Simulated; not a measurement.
# Exchange and kinetic functionals tested on atomic densities: Fr, Po⁶¹⁺, Te⁴⁺, Zn²⁺, Hs⁺, Fe⁸⁺

The task here is to estimate one member of a computed series from the others.

Method: non-relativistic Kohn-Sham, exchange-only LDA, spin-polarised, spherical densities, point nucleus; open shells are filled with parallel spins first. Code: a radial shooting solver on a logarithmic mesh, Libxc functionals.

### What is computed

| Property | Result |
| --- | --- |
| species | Fr ([Rn] 7s1), Po⁶¹⁺ ([Ar] 3d5), Te⁴⁺ ([Kr] 4d10 5s2), Zn²⁺ ([Ar] 3d10), Hs⁺ ([Rn] 5f14 6d5 7s2), Fe⁸⁺ ([Ar]) |

Set-up of the first run:

Settings of this run:

```text
Z 87
configuration [Rn] 7s1
relativity non-relativistic
functional lda,
spin polarised
nucleus point
```

Steps of the session up to this table: Fr, [Rn] 7s1.

One table of the session follows, with a row left open; its other results are not shown here.

It belongs to the step «Fr, [Rn] 7s1». Sizes of the orbitals, from the radial functions (bohr):

```
  level    <r>  outermost maximum (interpolated)  90 % within  nodes
  5d up  1.023                             0.904         1.50      2
5d down  1.023                             0.904         1.50      2
  6s up  1.987                              1.77         2.85      5
6s down  1.982                              1.77         2.84      5
  6p up  2.335                              2.00         3.43      4
6p down      ?                                 ?            ?      ?
  7s up  6.237                              5.32         9.19      6
7s down  6.475                              4.95         10.1      6
```

Q: Estimate the row for 6p down from the others.

**Answer.** <r>: 2.311; outermost maximum (interpolated): 2.00; 90 % within: 3.38; nodes: 4. In the column «<r>» it lies between 6s up (1.987) and 6p up (2.335).

Time and hardware: 6 timed runs behind this took 0.15 to 0.44 s of wall time each (median 0.26 s), on one thread (processor not recorded).
